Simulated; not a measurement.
**AlBSb2: a trial structure relaxed**

The task: take a trial cell of AlBSb2 to zero force and stress.

Method: DFT PBE, scalar-relativistic, plane waves, PAW.

## Step 1: The structure to begin with

It takes space group R3m (No. 160, trigonal). The conventional cell has a = 3.894 Å, b = 3.894 Å, c = 19.079 Å, α = 90.00°, β = 90.00°, γ = 120.00°. Al (site symmetry 3m) is surrounded by 4 Sb at 2.38 Å. B (site symmetry 3m) is surrounded by 4 Sb at 2.38 Å. Around Sb (site symmetry 3m) lie 3 B at 2.38 Å and 1 Al at 2.38 Å. Sb (site symmetry 3m) is surrounded by 3 Al at 2.38 Å and 1 B at 2.38 Å.

As a file:

```xyz
4
Lattice="1.9472 1.1242 6.3595 -1.9472 1.1242 6.3595 0.0000 -2.2484 6.3595" Properties=species:S:1:pos:R:3 pbc="T T T"
Al    0.0000    0.0000   16.6938
B     0.0000    0.0000    7.1545
Sb    0.0000    0.0000    0.0000
Sb    0.0000    0.0000    9.5393
```

The start is an ordering of an alloy on its end members' structure types: elements ordered on the sites of the AlSb type, B/Al on Al (R3m, No. 160).

## Step 2: The guess as it stands, on a coarse mesh

The input, input.yaml:

```yaml
crystal:
  lattice:
    - [1.94719907, 1.12421591, 6.35952554]
    - [-1.94719907, 1.12421591, 6.35952554]
    - [0.0, -2.24843182, 6.35952554]
  atoms:
    - { symbol: Al, position: [0.875, 0.875, 0.875] }
    - { symbol: B, position: [0.375, 0.375, 0.375] }
    - { symbol: Sb, position: [0.0, 0.0, 0.0] }
    - { symbol: Sb, position: [0.5, 0.5, 0.5] }
basis:
  ecutwfc: 420
kpoints:
  mp_grid: { grid: [6, 6, 6] }
hamiltonian:
  xc: pbe
scf:
  occupations: { method: gaussian, width: 0.1 }
  lower_state_search: "off"
output:
  forces: true
  stress: true
  eigenvalues: true
```

Started as:

```
$ dft run input.yaml --threads 1 --pin off --max-ram 2560MiB --backend cpu --events-out ev --progress --plain --runs-dir out
```

The log of the run (excerpt; [...] marks lines left out):

```text
[...]
SCF converged after 8 iterations
Free energy (F): -13660.003330 eV
[...]
E sigma→0 (E₀):  -13660.003272 eV
Entropy (-TS):   -0.000115 eV (-0.029 meV/atom)
Fermi energy:    9.717739 eV
[...]
--- Forces (eV/Å), atoms counted from 1 ---
  atom   1  Al    -0.00000000     0.00000000    -0.35984909
  atom   2  B      0.00000000     0.00000000     0.08717816
  atom   3  Sb     0.00000000    -0.00000000     3.61059609
  atom   4  Sb    -0.00000000     0.00000000    -3.33794313
[...]
--- Stress (GPa, compression-positive) ---
       15.677672       0.000000       0.000000
        0.000000      15.677672       0.000000
        0.000000       0.000000      16.043737
  P = ⅓ Tr σ = 15.7997 GPa (157.997 kbar)
--- Band table (eV; the first three rows and the last of 32) ---
  k-point 0: bands = ["-19.5415", "-19.4982", "-19.4982", "-19.4841", "-19.4841", "-19.2798", "-19.2798", "-19.2586", "-19.2234", "-19.2234", "-3.2859", "-1.0774", "2.3118", "8.1060", "8.1060", "9.4309", "9.5681", "9.5681", "10.5862", "11.9882", "12.1545", "12.1545"]
[...]
```

It took 8.2 s on 1 thread of AMD EPYC 7R43 (Zen 3), shared host; peak memory 0.39 GiB.

From the probe: pressure 15.8 GPa, largest force 3.61 eV/Å, gap on this mesh 0.31 eV. A cheap, loose relaxation comes first.

(Part 1 of 3 ends here.)
